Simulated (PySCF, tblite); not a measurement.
# C3H3F: metal-cation adducts, part 3 of 4

tblite 0.8.0 and PySCF 2.14.0. Atoms count from 0. The steps go on from the part before.

## Step 18: Vibrational analysis with GFN2-xTB

The job: settings as JSON, then the geometry in Å.

```
{"job": {"kind": "ir", "xc": "GFN2-xTB", "basis": "xTB"}, "charge": 2, "multiplicity": 1}
C      1.754296    -0.350068    -0.423243
C      0.601272    -0.274673     0.027823
C     -0.776749     0.004469     0.335628
F     -1.159991     0.860294    -0.750292
H      2.845749    -0.512168    -0.459291
H     -0.918189     0.581122     1.286872
H     -1.452890    -0.882619     0.342568
Mg     0.322297     0.442984    -2.206756
```

The program printed:

```text
mode    cm-1     km/mol
  1     102.9     15.07
  2     171.4      8.09
  3     213.1     12.65
  4     232.8     29.86
  5     321.6     30.60
  6     579.5      3.02
  7     653.4    138.67
  8     725.7     51.60
  9     797.8     44.58
 10     863.6     10.23
 11     930.4     12.13
 12     991.9      5.01
 13    1171.5     53.26
 14    1247.3    293.45
 15    1996.8     68.68
 16    2654.2    394.56
 17    2713.3    270.12
 18    2789.1    414.45
ZPE 114.580  H(298)-E 133.551  G(298)-E 36.915 kJ/mol  S 324.12 J/(mol K)
```

The strongest bands and the atoms that carry them (share of the mass-weighted mode):

```tsv
cm⁻¹	km/mol	atoms
653	138.7	H4 78 %, C0 18 %
726	51.6	H4 83 %, C0 12 %
1172	53.3	H6 45 %, C2 27 %, H5 24 %
1247	293.4	H6 49 %, H5 42 %
1997	68.7	C1 59 %, C0 30 %
2654	394.6	H5 92 %
2713	270.1	H6 90 %
2789	414.4	H4 81 %, C0 13 %
```

## Step 19: Geometry optimisation at PBE0-D3(BJ)/def2-SVP

This step treats C3H3FMg (+2), `C#CCF.[Mg+2]`.

Settings changed since step 18:

```diff
@@ -1,2 +1,2 @@
-{"job": {"kind": "ir", "xc": "GFN2-xTB", "basis": "xTB"}, "charge": 2, "multiplicity": 1}
+{"job": {"xc": "PBE0", "basis": "def2-SVP", "d3": "d3bj", "grid": 1, "kind": "geom"}, "charge": 2, "multiplicity": 1}
 C      1.754296    -0.350068    -0.423243
```

The program printed:

```text
step   0  E = -414.68791392  max force = 0.038691
step   1  E = -414.69321672  max force = 0.011634
step   2  E = -414.69451551  max force = 0.003703
step   3  E = -414.69512069  max force = 0.002583
step   4  E = -414.69534746  max force = 0.002889
step   5  E = -414.69544323  max force = 0.001661
step   6  E = -414.69547959  max force = 0.000874
step   7  E = -414.69548835  max force = 0.000622
step   8  E = -414.69549260  max force = 0.000409
optimisation converged
```

It took 20 s on 1 thread of Arm Neoverse V1, shared host.

Relaxation path:

```tsv
step	energy from step 0 (eV)	largest force component (eV/Å)
0	0.0000	1.9896
1	-0.1443	0.5982
2	-0.1796	0.1904
3	-0.1961	0.1328
4	-0.2023	0.1486
5	-0.2049	0.0854
6	-0.2059	0.0449
7	-0.2061	0.0320
8	-0.2062	0.0210
```

Close pairs (by a distance rule), those that changed most:

```tsv
bond	before (Å)	after (Å)	change (Å)
F3–Mg7	2.120	1.963	-0.156
C0–Mg7	2.421	2.563	+0.142
C2–F3	1.435	1.473	+0.038
C1–C2	1.439	1.465	+0.025
C1–Mg7	2.364	2.384	+0.021
C2–H5	1.121	1.102	-0.020
C0–C1	1.240	1.224	-0.016
C2–H6	1.115	1.102	-0.014
```

The end geometry stands in the next job.

```tsv
at the end point	value
point group (found at 0.08 Å tolerance)	Cs
rotational constants (GHz, main isotopes)	5.853, 5.019, 2.752
```

## Step 20: Harmonic vibrations (C₃H₃FMg (+2)): PBE0-D3(BJ)/def2-SVP

The job: settings as JSON, then the geometry in Å.

```
{"job": {"xc": "PBE0", "basis": "def2-SVP", "d3": "d3bj", "grid": 2, "kind": "hessian"}, "charge": 2, "multiplicity": 1}
C      1.778287    -0.433850    -0.336502
C      0.626328    -0.271899     0.044368
C     -0.780667    -0.002772     0.349938
F     -1.219558     0.661842    -0.889045
H      2.830241    -0.634787    -0.550400
H     -0.938934     0.718410     1.167560
H     -1.403476    -0.904657     0.462126
Mg     0.327419     0.736403    -2.095636
```

The program printed:

```text
coarse grid: 7832 points
cycle   1  E = -414.5958083714  dE =  1.237e+00  |g| = 4.524e-01  |ddm| = 3.287e+00
cycle   2  E = -414.5863583324  dE =  9.450e-03  |g| = 5.616e-01  |ddm| = 8.821e-01
cycle   3  E = -414.6417364851  dE = -5.538e-02  |g| = 1.130e-01  |ddm| = 4.185e-01
cycle   4  E = -414.6439010199  dE = -2.165e-03  |g| = 5.230e-02  |ddm| = 1.317e-01
cycle   5  E = -414.6445147700  dE = -6.138e-04  |g| = 1.861e-02  |ddm| = 5.399e-02
cycle   6  E = -414.6445907856  dE = -7.602e-05  |g| = 4.189e-03  |ddm| = 1.687e-02
cycle   7  E = -414.6445952935  dE = -4.508e-06  |g| = 5.484e-04  |ddm| = 4.552e-03
final grid: 72880 points
cycle   8  E = -414.6954949209  dE = -1.589e-05  |g| = 6.918e-03  |ddm| = 1.568e-02
cycle   9  E = -414.6954862581  dE =  8.663e-06  |g| = 1.004e-02  |ddm| = 1.272e-02
cycle  10  E = -414.6955052776  dE = -1.902e-05  |g| = 9.164e-04  |ddm| = 7.038e-03
cycle  11  E = -414.6955054645  dE = -1.869e-07  |g| = 7.751e-05  |ddm| = 8.699e-04
cycle  12  E = -414.6955054643  dE =  2.080e-10  |g| = 8.111e-05  |ddm| = 1.183e-04
cycle  13  E = -414.6955054660  dE = -1.678e-09  |g| = 1.556e-05  |ddm| = 7.768e-05
cycle  14  E = -414.6955054660  dE = -5.923e-11  |g| = 4.208e-06  |ddm| = 1.689e-05
converged SCF energy = -414.6955054660

mode    cm-1
  1     144.7
  2     158.3
  3     280.1
  4     317.4
  5     414.9
  6     629.6
  7     715.1
  8     807.4
  9     833.0
 10     954.5
 11    1001.8
 12    1156.7
 13    1329.8
 14    1435.6
 15    2176.2
 16    3108.8
 17    3200.5
 18    3324.5
ZPE 131.522  H(298)-E 149.143  G(298)-E 55.175 kJ/mol  S 315.17 J/(mol K)
```

It took 1.7 min on 1 thread of Arm Neoverse V1, shared host; peak memory 1.5 GiB.

Zero-point energy 131.52 kJ/mol (xTB gave 114.58).

## Step 21: Single point (C₃H₃FMg (+2)): wB97X-D3(BJ)/def2-TZVP

Geometry: PBE0-D3(BJ)/def2-SVP.

Settings changed since step 20:

```diff
@@ -1,2 +1,2 @@
-{"job": {"xc": "PBE0", "basis": "def2-SVP", "d3": "d3bj", "grid": 2, "kind": "hessian"}, "charge": 2, "multiplicity": 1}
+{"job": {"kind": "sp", "xc": "wB97X", "basis": "def2-TZVP", "d3": "d3bj", "grid": 2}, "charge": 2, "multiplicity": 1}
 C      1.778287    -0.433850    -0.336502
```

The program printed:

```text
coarse grid: 7832 points
cycle   1  E = -415.3316197543  dE =  1.447e+00  |g| = 6.061e-01  |ddm| = 2.980e+00
cycle   2  E = -415.3812509295  dE = -4.963e-02  |g| = 5.746e-01  |ddm| = 1.657e+00
cycle   3  E = -415.4330811826  dE = -5.183e-02  |g| = 1.078e-01  |ddm| = 5.453e-01
cycle   4  E = -415.4353814335  dE = -2.300e-03  |g| = 3.345e-02  |ddm| = 1.253e-01
cycle   5  E = -415.4357556593  dE = -3.742e-04  |g| = 1.013e-02  |ddm| = 7.017e-02
cycle   6  E = -415.4357927093  dE = -3.705e-05  |g| = 5.396e-03  |ddm| = 1.854e-02
cycle   7  E = -415.4358055999  dE = -1.289e-05  |g| = 1.492e-03  |ddm| = 1.127e-02
cycle   8  E = -415.4358071859  dE = -1.586e-06  |g| = 4.489e-04  |ddm| = 3.589e-03
final grid: 72880 points
cycle   9  E = -415.4381938724  dE = -5.988e-05  |g| = 3.751e-03  |ddm| = 5.359e-02
cycle  10  E = -415.4381945947  dE = -7.223e-07  |g| = 2.961e-03  |ddm| = 4.471e-03
cycle  11  E = -415.4381956878  dE = -1.093e-06  |g| = 6.271e-04  |ddm| = 1.994e-03
cycle  12  E = -415.4381957432  dE = -5.544e-08  |g| = 1.427e-04  |ddm| = 4.900e-04
cycle  13  E = -415.4381957478  dE = -4.617e-09  |g| = 2.467e-05  |ddm| = 1.358e-04
converged SCF energy = -415.4381957478
```

It took 6.1 s on 1 thread of Arm Neoverse V1, shared host; peak memory 0.71 GiB.

## Step 22: Geometry optimisation with GFN2-xTB

This step treats C3H3FNa+, `C#CCF.[Na+]`.

The job: settings as JSON, then the geometry in Å.

```
{"job": {"kind": "relax", "xc": "GFN2-xTB", "basis": "xTB"}, "charge": 1, "multiplicity": 1}
C      1.624900    -0.276200    -0.443200
C      0.469700    -0.081000    -0.063600
C     -0.858800     0.108000     0.456500
F     -1.490000     1.193000    -0.175300
H      2.608000    -0.434000    -0.778500
H     -0.861500     0.294600     1.533400
H     -1.478300    -0.785900     0.261700
Na     1.152900    -0.136000    -2.895300
```

The program printed:

```text
step      E/eV     max force
  0    -338.32678    3.233
  1    -338.14197    8.589
  2    -338.39620    0.564
  3    -338.40562    0.411
  4    -338.44188    0.619
  5    -338.45530    0.510
  6    -338.46708    0.250
  7    -338.47244    0.224
  8    -338.47977    0.319
  9    -338.48745    0.334
 10    -338.49706    0.367
 11    -338.50774    0.311
 12    -338.51971    0.316
 13    -338.53287    0.385
 14    -338.54793    0.351
 15    -338.56148    0.406
 16    -338.57409    0.440
 17    -338.59599    0.657
 18    -338.58921    1.361
 19    -338.62778    0.565
 20    -338.64128    0.493
 21    -338.67586    0.380
 22    -338.68598    0.351
 23    -338.70388    0.316
 24    -338.71375    0.326
 25    -338.73124    0.412
 26    -338.76482    0.512
 27    -338.78149    0.868
 28    -338.79414    0.498
 29    -338.80409    0.429
 30    -338.81456    0.311
 31    -338.82752    0.299
 32    -338.83776    0.353
 33    -338.84731    0.257
 34    -338.85627    0.314
 35    -338.86098    0.223
 36    -338.86662    0.340
 37    -338.87185    0.288
 38    -338.87682    0.321
 39    -338.88048    0.206
 40    -338.88228    0.152
 41    -338.88368    0.191
 42    -338.88598    0.232
 43    -338.88848    0.233
 44    -338.89053    0.167
 45    -338.89165    0.185
 46    -338.89248    0.193
 47    -338.89408    0.172
 48    -338.89619    0.185
 49    -338.89766    0.123
 50    -338.89838    0.110
 51    -338.89868    0.069
 52    -338.89897    0.061
 53    -338.89926    0.051
 54    -338.89948    0.042
 55    -338.89967    0.040
 56    -338.89996    0.052
 57    -338.90049    0.072
 58    -338.90138    0.096
 59    -338.90250    0.098
 60    -338.90334    0.061
 61    -338.90360    0.040
 62    -338.90371    0.037
 63    -338.90383    0.032
 64    -338.90395    0.031
 65    -338.90406    0.030
 66    -338.90415    0.035
 67    -338.90426    0.037
 68    -338.90445    0.045
 69    -338.90474    0.065
 70    -338.90508    0.064
 71    -338.90535    0.061
 72    -338.90550    0.062
 73    -338.90557    0.042
 74    -338.90562    0.018
 75    -338.90563    0.007
```

Along the way: (not every step is listed) (the energy doesn't fall at every step)

```tsv
step	energy from step 0 (eV)	largest force (eV/Å)
0	0.0000	3.2334
1	0.1848	8.5894
2	-0.0694	0.5637
3	-0.0788	0.4109
4	-0.1151	0.6193
5	-0.1285	0.5100
6	-0.1403	0.2495
7	-0.1457	0.2242
8	-0.1530	0.3193
14	-0.2212	0.3512
20	-0.3145	0.4925
26	-0.4380	0.5121
32	-0.5110	0.3528
38	-0.5500	0.3208
44	-0.5638	0.1666
50	-0.5716	0.1097
56	-0.5732	0.0520
62	-0.5769	0.0371
68	-0.5777	0.0454
70	-0.5783	0.0641
71	-0.5786	0.0615
72	-0.5787	0.0624
73	-0.5788	0.0418
74	-0.5788	0.0180
75	-0.5788	0.0068
```

Close pairs (by a distance rule), those that changed most:

```tsv
bond	before (Å)	after (Å)	change (Å)
F3–Na7	4.019	1.986	-2.033
C2–Na7	3.917	2.914	-1.002
C0–Na7	2.501	3.269	+0.768
C1–Na7	2.913	2.816	-0.098
C0–C1	1.232	1.201	-0.031
C2–H6	1.105	1.095	-0.010
C1–C2	1.439	1.446	+0.007
C0–H4	1.051	1.056	+0.005
```

The next job starts from the end point, and lists it.

## Step 23: Infrared spectrum with GFN2-xTB

The job: settings as JSON, then the geometry in Å.

```
{"job": {"kind": "ir", "xc": "GFN2-xTB", "basis": "xTB"}, "charge": 1, "multiplicity": 1}
C      1.828317    -0.511576    -0.122464
C      0.666967    -0.245361     0.027561
C     -0.730997     0.071366     0.218423
F     -1.251113     0.586727    -0.986054
H      2.849905    -0.777499    -0.151823
H     -0.870763     0.847317     0.977719
H     -1.319275    -0.819840     0.458558
Na    -0.006120     0.731283    -2.526189
```

The program printed:

```text
mode    cm-1     km/mol
  1      51.7     18.92
  2      91.9     25.27
  3     162.8      8.36
  4     240.7     18.00
  5     287.7      6.27
  6     515.1      7.04
  7     649.4     51.00
  8     697.3     34.75
  9     913.8    108.58
 10     943.7      1.24
 11     984.7     21.42
 12    1138.0      6.43
 13    1264.2      4.85
 14    1381.2     23.10
 15    2251.7     17.84
 16    2941.5      2.67
 17    2942.6      0.97
 18    3312.2     60.78
ZPE 124.233  H(298)-E 144.070  G(298)-E 44.747 kJ/mol  S 333.13 J/(mol K)
```

Which atoms move in the most intense modes:

```tsv
cm⁻¹	km/mol	atoms
52	18.9	Na7 56 %, C0 25 %
92	25.3	F3 42 %, C2 17 %, Na7 10 %
649	51.0	H4 82 %, C0 14 %
697	34.8	H4 82 %, C0 13 %
914	108.6	C2 55 %, F3 33 %
985	21.4	C2 47 %, C0 19 %
1381	23.1	H5 46 %, H6 46 %
3312	60.8	H4 86 %, C0 13 %
```

## Step 24: Optimising the geometry at PBE0-D3(BJ)/def2-SVP

This step treats C3H3FNa+, `C#CCF.[Na+]`.

Settings changed since step 23:

```diff
@@ -1,2 +1,2 @@
-{"job": {"kind": "ir", "xc": "GFN2-xTB", "basis": "xTB"}, "charge": 1, "multiplicity": 1}
+{"job": {"xc": "PBE0", "basis": "def2-SVP", "d3": "d3bj", "grid": 1, "kind": "geom"}, "charge": 1, "multiplicity": 1}
 C      1.828317    -0.511576    -0.122464
```

The program printed:

```text
step   0  E = -377.43984602  max force = 0.018874
step   1  E = -377.44339463  max force = 0.005614
step   2  E = -377.44418942  max force = 0.002903
step   3  E = -377.44431146  max force = 0.001441
step   4  E = -377.44439281  max force = 0.000569
step   5  E = -377.44440387  max force = 0.000143
optimisation converged
```

It took 13 s on 1 thread of Arm Neoverse V1, shared host.

Step by step:

```tsv
step	energy from step 0 (eV)	largest force component (eV/Å)
0	0.0000	0.9705
1	-0.0966	0.2887
2	-0.1182	0.1493
3	-0.1215	0.0741
4	-0.1237	0.0293
5	-0.1240	0.0074
```

Distances of close pairs at the start and the end, largest changes first:

```tsv
bond	before (Å)	after (Å)	change (Å)
F3–Na7	1.986	2.203	+0.217
C2–Na7	2.914	3.046	+0.132
C0–H4	1.056	1.079	+0.023
C1–Na7	2.816	2.795	-0.020
C0–C1	1.201	1.213	+0.012
C1–C2	1.446	1.455	+0.009
C2–H5	1.095	1.100	+0.006
C2–H6	1.095	1.100	+0.006
```

The next job starts from the end point, and lists it.

```tsv
at the end point	value
point group (found at 0.08 Å tolerance)	Cs
rotational constants (GHz, main isotopes)	5.295, 4.136, 2.358
```

## Step 25: Harmonic vibrations (C3H3FNa+): PBE0-D3(BJ)/def2-SVP

The job: settings as JSON, then the geometry in Å.

```
{"job": {"xc": "PBE0", "basis": "def2-SVP", "d3": "d3bj", "grid": 2, "kind": "hessian"}, "charge": 1, "multiplicity": 1}
C      1.828426    -0.391790    -0.164296
C      0.651489    -0.191994     0.050026
C     -0.766618     0.048678     0.271157
F     -1.336505     0.436693    -0.960087
H      2.880914    -0.586290    -0.303562
H     -0.938446     0.864035     0.989551
H     -1.288748    -0.859190     0.607847
Na     0.137627     0.561560    -2.592434
```

The program printed:

```text
coarse grid: 7832 points
cycle   1  E = -377.3601726166  dE =  5.969e-01  |g| = 4.632e-01  |ddm| = 2.885e+00
cycle   2  E = -377.3349276009  dE =  2.525e-02  |g| = 6.117e-01  |ddm| = 8.119e-01
cycle   3  E = -377.3990961981  dE = -6.417e-02  |g| = 8.498e-02  |ddm| = 4.346e-01
cycle   4  E = -377.4001043948  dE = -1.008e-03  |g| = 5.347e-02  |ddm| = 9.928e-02
cycle   5  E = -377.4007873475  dE = -6.830e-04  |g| = 1.271e-02  |ddm| = 4.649e-02
cycle   6  E = -377.4008252534  dE = -3.791e-05  |g| = 2.555e-03  |ddm| = 1.288e-02
cycle   7  E = -377.4008269739  dE = -1.721e-06  |g| = 3.219e-04  |ddm| = 2.551e-03
final grid: 72664 points
cycle   8  E = -377.4443418558  dE = -4.009e-05  |g| = 5.162e-03  |ddm| = 1.703e-02
cycle   9  E = -377.4443392882  dE =  2.568e-06  |g| = 6.641e-03  |ddm| = 8.708e-03
cycle  10  E = -377.4443476554  dE = -8.367e-06  |g| = 1.027e-03  |ddm| = 4.701e-03
cycle  11  E = -377.4443478468  dE = -1.914e-07  |g| = 4.177e-04  |ddm| = 1.059e-03
cycle  12  E = -377.4443478860  dE = -3.922e-08  |g| = 1.552e-04  |ddm| = 4.183e-04
cycle  13  E = -377.4443478917  dE = -5.741e-09  |g| = 1.143e-05  |ddm| = 1.273e-04
cycle  14  E = -377.4443478918  dE = -2.376e-11  |g| = 4.373e-06  |ddm| = 1.360e-05
converged SCF energy = -377.4443478918

mode    cm-1
  1      95.3
  2     108.3
  3     211.9
  4     264.1
  5     324.0
  6     581.2
  7     711.6
  8     792.7
  9     962.2
 10    1009.7
 11    1012.1
 12    1227.0
 13    1375.5
 14    1461.2
 15    2238.9
 16    3110.1
 17    3182.4
 18    3447.3
ZPE 132.281  H(298)-E 151.030  G(298)-E 53.806 kJ/mol  S 326.09 J/(mol K)
```

Wall time 1.8 min (1 thread of Arm Neoverse V1, shared host); peak memory 1.4 GiB.

Zero-point energy 132.28 kJ/mol (xTB gave 124.23).

## Step 26: Single point (C3H3FNa+): wB97X-D3(BJ)/def2-TZVP

Geometry: PBE0-D3(BJ)/def2-SVP.

Settings changed since step 25:

```diff
@@ -1,2 +1,2 @@
-{"job": {"xc": "PBE0", "basis": "def2-SVP", "d3": "d3bj", "grid": 2, "kind": "hessian"}, "charge": 1, "multiplicity": 1}
+{"job": {"kind": "sp", "xc": "wB97X", "basis": "def2-TZVP", "d3": "d3bj", "grid": 2}, "charge": 1, "multiplicity": 1}
 C      1.828426    -0.391790    -0.164296
```

The program printed:

```text
coarse grid: 7832 points
cycle   1  E = -378.0973974782  dE =  7.098e-01  |g| = 5.628e-01  |ddm| = 2.432e+00
cycle   2  E = -378.1092889368  dE = -1.189e-02  |g| = 5.909e-01  |ddm| = 9.302e-01
cycle   3  E = -378.1606140265  dE = -5.133e-02  |g| = 6.298e-02  |ddm| = 3.767e-01
cycle   4  E = -378.1612948492  dE = -6.808e-04  |g| = 2.824e-02  |ddm| = 8.687e-02
cycle   5  E = -378.1614661447  dE = -1.713e-04  |g| = 9.718e-03  |ddm| = 4.336e-02
cycle   6  E = -378.1614872051  dE = -2.106e-05  |g| = 2.840e-03  |ddm| = 1.227e-02
cycle   7  E = -378.1614895415  dE = -2.336e-06  |g| = 4.971e-04  |ddm| = 5.008e-03
final grid: 72664 points
cycle   8  E = -378.1628827645  dE = -9.819e-05  |g| = 4.804e-03  |ddm| = 7.472e-02
cycle   9  E = -378.1628837867  dE = -1.022e-06  |g| = 4.002e-03  |ddm| = 6.053e-03
cycle  10  E = -378.1628857709  dE = -1.984e-06  |g| = 6.771e-04  |ddm| = 2.235e-03
cycle  11  E = -378.1628858391  dE = -6.823e-08  |g| = 1.983e-04  |ddm| = 5.755e-04
cycle  12  E = -378.1628858476  dE = -8.506e-09  |g| = 5.142e-05  |ddm| = 2.966e-04
converged SCF energy = -378.1628858476
```

It took 6 s on 1 thread of Arm Neoverse V1, shared host; peak memory 0.71 GiB.

## Step 27: Metal-cation adducts: wB97X-D3(BJ)/def2-TZVP

This step combines the energies above: geometries from PBE0-D3(BJ)/def2-SVP, zero-point and thermal terms from PBE0-D3(BJ)/def2-SVP.

The job: settings as JSON, then the geometry in Å.

```
{"job": {"kind": "mc", "partners": ["Cu+", "Mg2+", "Na+"], "geom": {"xc": "PBE0", "basis": "def2-SVP", "d3": "d3bj", "grid": 1}, "hess": 1, "level": {"xc": "wB97X", "basis": "def2-TZVP", "d3": "d3bj"}}, "charge": 0, "multiplicity": 1}
C      1.608680    -0.270040    -0.437899
C      0.480411    -0.089689    -0.040582
C     -0.876224     0.115588     0.453298
F     -1.487529     1.178397    -0.154692
H      2.611253    -0.430205    -0.789855
H     -0.850467     0.296287     1.542207
H     -1.478757    -0.791731     0.272731
```

Output (the driver's rows laid out field by field):

```text
metal-cation adducts, wB97X-D3(BJ)/def2-TZVP // PBE0-D3(BJ)/def2-SVP

row 1
  formula                 C3H3CuF
  charge                  1
  multiplicity            1
  smiles                  C#CCF.[Cu+]
  kept                    yes
  pieces                  1
  point_group             Cs
  partner                 Cu+
  start_atom              0
  bound_to                0 C 2.139; 1 C 2.062
  nearest                 1 C 2.062
  parent_bonds_kept       yes
  electronic              206.88
  enthalpy                206.47
  free_energy             173.64
  partner_charge          0.888

row 2
  formula                 C3H3CuF
  charge                  1
  multiplicity            1
  smiles                  C#CCF.[Cu+]
  kept                    yes
  pieces                  1
  point_group             Cs
  partner                 Cu+
  start_atom              3
  bound_to                0 C 2.139; 1 C 2.063
  nearest                 1 C 2.063
  parent_bonds_kept       yes
  electronic              206.85
  enthalpy                206.44
  free_energy             173.61
  partner_charge          0.888

row 3
  formula                 C3H3FMg
  charge                  2
  multiplicity            1
  smiles                  C#CCF.[Mg+2]
  kept                    yes
  pieces                  1
  point_group             Cs
  partner                 Mg2+
  start_atom              0
  bound_to                1 C 2.384; 3 F 1.963
  nearest                 3 F 1.963
  parent_bonds_kept       yes
  electronic              442.97
  enthalpy                443.5
  free_energy             410.27
  partner_charge          1.806

row 4
  formula                 C3H3FNa
  charge                  1
  multiplicity            1
  smiles                  C#CCF.[Na+]
  kept                    yes
  pieces                  1
  point_group             Cs
  partner                 Na+
  start_atom              0
  bound_to                3 F 2.203
  nearest                 3 F 2.203
  parent_bonds_kept       yes
  electronic              112.66
  enthalpy                111.3
  free_energy             81.48
  partner_charge          0.93
```

Wall time 12 min (1 thread of Arm Neoverse V1, shared host).

Some single points behind these values are not shown above.

Energy given off on binding (kJ/mol, gas phase, 298 K for the thermal columns):

```tsv
partner	nearest atom	electronic	enthalpy	free energy
Cu+ at C1	C1, 2.06 Å	206.9	206.5	173.6
Cu+ at C1	C1, 2.06 Å	206.8	206.4	173.6
Mg2+	F3, 1.96 Å	443.0	443.5	410.3
Na+	F3, 2.20 Å	112.7	111.3	81.5
```

## Step 28: Single point (C3H3F): wB97X-D3(BJ)/STO-3G

Geometry: PBE0-D3(BJ)/def2-SVP.

The job: settings as JSON, then the geometry in Å.

```
{"job": {"kind": "sp", "xc": "wB97X", "basis": "STO-3G", "d3": "d3bj", "grid": 2}, "charge": 0, "multiplicity": 1}
C      1.608680    -0.270040    -0.437899
C      0.480411    -0.089689    -0.040582
C     -0.876224     0.115588     0.453298
F     -1.487529     1.178397    -0.154692
H      2.611253    -0.430205    -0.789855
H     -0.850467     0.296287     1.542207
H     -1.478757    -0.791731     0.272731
```

The program printed:

```text
coarse grid: 6208 points
cycle   1  E = -213.0174628538  dE =  5.797e-01  |g| = 4.389e-01  |ddm| = 3.551e+00
cycle   2  E = -213.0743596770  dE = -5.690e-02  |g| = 2.567e-01  |ddm| = 9.744e-01
cycle   3  E = -213.0925627103  dE = -1.820e-02  |g| = 5.416e-02  |ddm| = 3.262e-01
cycle   4  E = -213.0931256250  dE = -5.629e-04  |g| = 3.119e-02  |ddm| = 8.116e-02
cycle   5  E = -213.0934008483  dE = -2.752e-04  |g| = 1.739e-03  |ddm| = 3.451e-02
cycle   6  E = -213.0934027108  dE = -1.863e-06  |g| = 3.972e-04  |ddm| = 4.016e-03
final grid: 61344 points
cycle   7  E = -213.0743550819  dE = -3.337e-06  |g| = 6.426e-04  |ddm| = 5.365e-03
cycle   8  E = -213.0743551988  dE = -1.169e-07  |g| = 3.271e-04  |ddm| = 1.191e-03
cycle   9  E = -213.0743552257  dE = -2.697e-08  |g| = 1.633e-04  |ddm| = 4.912e-04
cycle  10  E = -213.0743552333  dE = -7.572e-09  |g| = 5.598e-05  |ddm| = 2.060e-04
converged SCF energy = -213.0743552333
```

Run time: 0.49 s. Hardware: 1 thread of Arm Neoverse V1, shared host.

A normal end doesn't make this result sound: the basis STO-3G is minimal.

[end of part 3 of 4]
